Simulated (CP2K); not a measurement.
# C2H4GaN (SMILES N=C=[CH][GaH2]): PBE/DZVP-MOLOPT-SR-GTH (core potential)

Aim: the vertical singlet–triplet gap of C2H4GaN at PBE/DZVP-MOLOPT-SR-GTH (core potential), from 2 runs. 

The calculation is run with CP2K 2026.2.

1 further run of the same task is left out (set aside as unsound or not needed).

## (1) Starting point

C2H4GaN: 8 atoms, total charge 0, spin state singlet. SMILES: `N=C=[CH][GaH2]`. The coordinates come from a PBE0-D4/def2-TZVP relaxation.

Bond lengths: N1–C2 1.214 Å, C2–C3 1.309 Å, C3–Ga4 1.931 Å, N1–H5 1.014 Å, C3–H6 1.084 Å, Ga4–H7 1.565 Å, Ga4–H8 1.565 Å. Angles: N1–C2–C3 173.8°, C2–C3–Ga4 119.1°, C2–N1–H5 119.2°, C2–C3–H6 118.2°, Ga4–C3–H6 122.7°, C3–Ga4–H7 118.3°, C3–Ga4–H8 118.1°, H7–Ga4–H8 123.7°.

## (2) A single-point energy at PBE/DZVP-MOLOPT-SR-GTH (core potential)

Contents of molecule.inp:

```
&FORCE_EVAL
  METHOD QUICKSTEP
  &DFT
    BASIS_SET_FILE_NAME BASIS_MOLOPT
    POTENTIAL_FILE_NAME GTH_POTENTIALS
    CHARGE 0
    MULTIPLICITY 1
    ! Quickstep
    &QS
      METHOD GPW
      EPS_DEFAULT 1.0E-10
    &END QS
    &MGRID
      CUTOFF 400
      REL_CUTOFF 50
      NGRIDS 4
    &END MGRID
    ! cluster boundary conditions
    &POISSON
      PERIODIC NONE
      POISSON_SOLVER MULTIPOLE
    &END POISSON
    &SCF
      SCF_GUESS ATOMIC
      EPS_SCF 1.0E-06
      MAX_SCF 80
      ADDED_MOS 10
      &DIAGONALIZATION
        ALGORITHM STANDARD
      &END DIAGONALIZATION
      &MIXING
        METHOD BROYDEN_MIXING
        ALPHA 0.3
        NBUFFER 8
      &END MIXING
    &END SCF
    &XC
      &XC_FUNCTIONAL PBE
      &END XC_FUNCTIONAL
    &END XC
    &PRINT
      &MOMENTS
        PERIODIC F
        REFERENCE COM
        MAX_MOMENT 1
      &END MOMENTS
      &MO ON
        ENERGIES T
        OCCUPATION_NUMBERS T
        NDIGITS 6
        &EACH
          QS_SCF 0
        &END EACH
        ADD_LAST NUMERIC
      &END MO
      &HIRSHFELD OFF
      &END HIRSHFELD
    &END PRINT
  &END DFT
  &SUBSYS
    ! vacuum box
    &CELL
      ABC [angstrom] 9.2 12.6 9.9
      PERIODIC NONE
    &END CELL
    &COORD
      N      0.336900     2.061700    -0.854600
      C      0.365600     1.114900    -0.096000
      C      0.472300     0.025700     0.622800
      Ga    -0.381300    -1.593600     0.007200
      H     -0.411400     2.740600    -0.770200
      H      1.040500     0.073900     1.545200
      H     -0.231900    -2.886400     0.876300
      H     -1.190600    -1.536800    -1.330700
    &END COORD
    &TOPOLOGY
      &CENTER_COORDINATES
      &END CENTER_COORDINATES
    &END TOPOLOGY
    &KIND N
      BASIS_SET DZVP-MOLOPT-SR-GTH-q5
      POTENTIAL GTH-PBE-q5
    &END KIND
    &KIND C
      BASIS_SET DZVP-MOLOPT-SR-GTH-q4
      POTENTIAL GTH-PBE-q4
    &END KIND
    &KIND Ga
      BASIS_SET DZVP-MOLOPT-SR-GTH-q13
      POTENTIAL GTH-PBE-q13
    &END KIND
    &KIND H
      BASIS_SET DZVP-MOLOPT-SR-GTH-q1
      POTENTIAL GTH-PBE-q1
    &END KIND
  &END SUBSYS
&END FORCE_EVAL

&GLOBAL
  PROJECT molecule
  RUN_TYPE ENERGY
  PRINT_LEVEL MEDIUM
&END GLOBAL
```

The run is started by

```sh
$ OMP_NUM_THREADS=1 cp2k.psmp -i molecule.inp > molecule.out 2>&1
```

The program printed:

```text
CP2K| version string:                                       CP2K version 2026.2
[...]
 GLOBAL| Method name                                                        CP2K
[...]
 GLOBAL| Run type                                                         ENERGY
[...]
 DFT| Spin restricted Kohn-Sham (RKS) calculation                            RKS
 DFT| Multiplicity                                                             1
[...]
 DFT| Charge                                                                   0
[...]
 FUNCTIONAL| PBE:
 QS| Method:                                                                 GPW
[...]
 QS| Density cutoff [a.u.]:                                                200.0
[...]
 QS| Relative density cutoff [a.u.]:                                        25.0
[...]
                             - Atoms:                                          8
[...]
                             - Spherical basis functions:                     84
[...]
 Number of electrons:                                                         30
[...]
     1 NoMix/Diag. 0.30E+00    1.3     1.02194767       -97.4336047247 -9.74E+01
[...]
    20 Broy./Diag. 0.30E+00    1.8     0.00000062       -98.1761805662  2.00E-06
  *** SCF run converged in    20 steps ***
[...]
  Overlap energy of the core charge distribution:               0.00000400353555
  Self energy of the core charge distribution:               -154.45644850790728
  Core Hamiltonian energy:                                     46.74339970069155
  Hartree energy:                                              27.05113096620913
  Exchange-correlation energy:                                -17.51426672869710
  Total energy:                                               -98.17618056616817
[...]
                     Mulliken Population Analysis
 #  Atom  Element  Kind  Atomic population                           Net charge
       1     N        1          5.268026                             -0.268026
       2     C        2          3.739529                              0.260471
       3     C        2          4.236414                             -0.236414
       4     Ga       3         13.141973                             -0.141973
       5     H        4          0.877631                              0.122369
       6     H        4          0.930254                              0.069746
       7     H        4          0.903502                              0.096498
       8     H        4          0.902670                              0.097330
 # Total charge                             30.000000                 -0.000000
[...]
  Dipole moment [Debye]
    X= -0.8610492E+00 Y=  0.6983476E+00 Z=  0.8964636E+00  Total=      1.4257427
 ENERGY| Total FORCE_EVAL ( QS ) energy [hartree]            -98.176180566168171
[...]
```

Run time: 35 s. Hardware: 1 thread of Arm Neoverse V2, shared host; peak memory 1.6 GiB.

## (3) The triplet at the same level

Contents of gas.inp:

```
&GLOBAL
    PROJECT gas
    RUN_TYPE ENERGY
    PRINT_LEVEL MEDIUM
&END GLOBAL

&FORCE_EVAL
    METHOD Quickstep
    &DFT
        BASIS_SET_FILE_NAME BASIS_MOLOPT
        POTENTIAL_FILE_NAME GTH_POTENTIALS
        MULTIPLICITY 3
        LSD T
        ! Quickstep
        &QS
            METHOD GPW
            EPS_DEFAULT 1.0E-10
        &END QS
        ! plane-wave cutoff in Ry
        &MGRID
            CUTOFF 400
            REL_CUTOFF 50
            NGRIDS 4
        &END MGRID
        &POISSON
            PERIODIC NONE
            POISSON_SOLVER MULTIPOLE
        &END POISSON
        &SCF
            SCF_GUESS ATOMIC
            EPS_SCF 1.0E-05
            MAX_SCF 40
            &OT
                MINIMIZER DIIS
                PRECONDITIONER FULL_ALL
            &END OT
            &OUTER_SCF
                EPS_SCF 1.0E-05
                MAX_SCF 2
            &END OUTER_SCF
        &END SCF
        &XC
            &XC_FUNCTIONAL PBE
            &END XC_FUNCTIONAL
        &END XC
        &PRINT
            &MOMENTS
                PERIODIC F
                REFERENCE COM
                MAX_MOMENT 1
            &END MOMENTS
            &MO_CUBES
                NLUMO 2
                NHOMO -1
                WRITE_CUBE F
            &END MO_CUBES
            &HIRSHFELD OFF
            &END HIRSHFELD
        &END PRINT
    &END DFT
    ! structure
    &SUBSYS
        &CELL
            ABC 9.2 12.6 9.9
            PERIODIC NONE
        &END CELL
        &COORD
            N      0.336900     2.061700    -0.854600
            C      0.365600     1.114900    -0.096000
            C      0.472300     0.025700     0.622800
            Ga    -0.381300    -1.593600     0.007200
            H     -0.411400     2.740600    -0.770200
            H      1.040500     0.073900     1.545200
            H     -0.231900    -2.886400     0.876300
            H     -1.190600    -1.536800    -1.330700
        &END COORD
        &TOPOLOGY
            &CENTER_COORDINATES
            &END CENTER_COORDINATES
        &END TOPOLOGY
        &KIND N
            BASIS_SET DZVP-MOLOPT-SR-GTH-q5
            POTENTIAL GTH-PBE-q5
        &END KIND
        &KIND C
            BASIS_SET DZVP-MOLOPT-SR-GTH-q4
            POTENTIAL GTH-PBE-q4
        &END KIND
        &KIND Ga
            BASIS_SET DZVP-MOLOPT-SR-GTH-q13
            POTENTIAL GTH-PBE-q13
        &END KIND
        &KIND H
            BASIS_SET DZVP-MOLOPT-SR-GTH-q1
            POTENTIAL GTH-PBE-q1
        &END KIND
    &END SUBSYS
&END FORCE_EVAL
```

The run is started by

```sh
$ OMP_NUM_THREADS=1 cp2k.psmp -i gas.inp -o gas.out
```

The program printed, shortened:

```text
CP2K| version string:                                       CP2K version 2026.2
[...]
 GLOBAL| Method name                                                        CP2K
[...]
 GLOBAL| Run type                                                         ENERGY
[...]
 DFT| Spin unrestricted (spin-polarized) Kohn-Sham calculation               UKS
 DFT| Multiplicity                                                             3
[...]
 DFT| Charge                                                                   0
[...]
 FUNCTIONAL| PBE:
 QS| Method:                                                                 GPW
[...]
 QS| Density cutoff [a.u.]:                                                200.0
[...]
 QS| Relative density cutoff [a.u.]:                                        25.0
[...]
                             - Atoms:                                          8
[...]
                             - Spherical basis functions:                     84
[...]
 Number of electrons:                                                         16
[...]
     1 OT DIIS     0.15E+00    2.3     0.12687623       -94.2091515959 -9.42E+01
[...]
     9 OT DIIS     0.15E+00    2.5     0.00000965       -98.0369619148 -1.75E-07
  *** SCF run converged in     9 steps ***
[...]
  Overlap energy of the core charge distribution:               0.00000400353555
  Self energy of the core charge distribution:               -154.45644850790728
  Core Hamiltonian energy:                                     46.84975751292447
  Hartree energy:                                              27.06425975018159
  Exchange-correlation energy:                                -17.49453467355396
  Total energy:                                               -98.03696191481964
[...]
                     Mulliken Population Analysis
 #  Atom  Element  Kind  Atomic population (alpha,beta) Net charge  Spin moment
       1     N        1         2.738011     2.462793    -0.200805     0.275218
       2     C        2         2.056193     1.647339     0.296467     0.408854
       3     C        2         2.406689     1.712343    -0.119032     0.694345
       4     Ga       3         6.977352     6.412440    -0.389793     0.564912
[...]
  Dipole moment [Debye]
    X=  0.4618432E+00 Y=  0.3692125E+01 Z=  0.1153095E+01  Total=      3.8954738
[...]
 HOMO - LUMO gap [eV] :    0.511192
 ENERGY| Total FORCE_EVAL ( QS ) energy [hartree]            -98.036961914819642
[...]
```

It took 2.1 min on 1 thread of Arm Neoverse V2, shared host; peak memory 1.2 GiB.

## (4) Results

At PBE/DZVP-MOLOPT-SR-GTH (core potential):

| quantity | value |
| --- | --- |
| singlet: total energy | -98.17618 Eh |
| singlet: dipole moment | 1.43 D |
| singlet: HOMO energy | -5.94 eV |
| singlet: LUMO energy | -2.15 eV |
| singlet: HOMO–LUMO gap | 3.79 eV |
| triplet: total energy | -98.03696 Eh |
| triplet: dipole moment | 3.90 D |
| triplet: HOMO energy (highest over α and β) | -2.62 eV |
| triplet: ⟨S²⟩ | 2.005 |
| vertical energy of the triplet above the singlet | 3.788 eV |

**Reading.** At this shape the triplet lies 3.79 eV (87 kcal/mol) above the singlet.
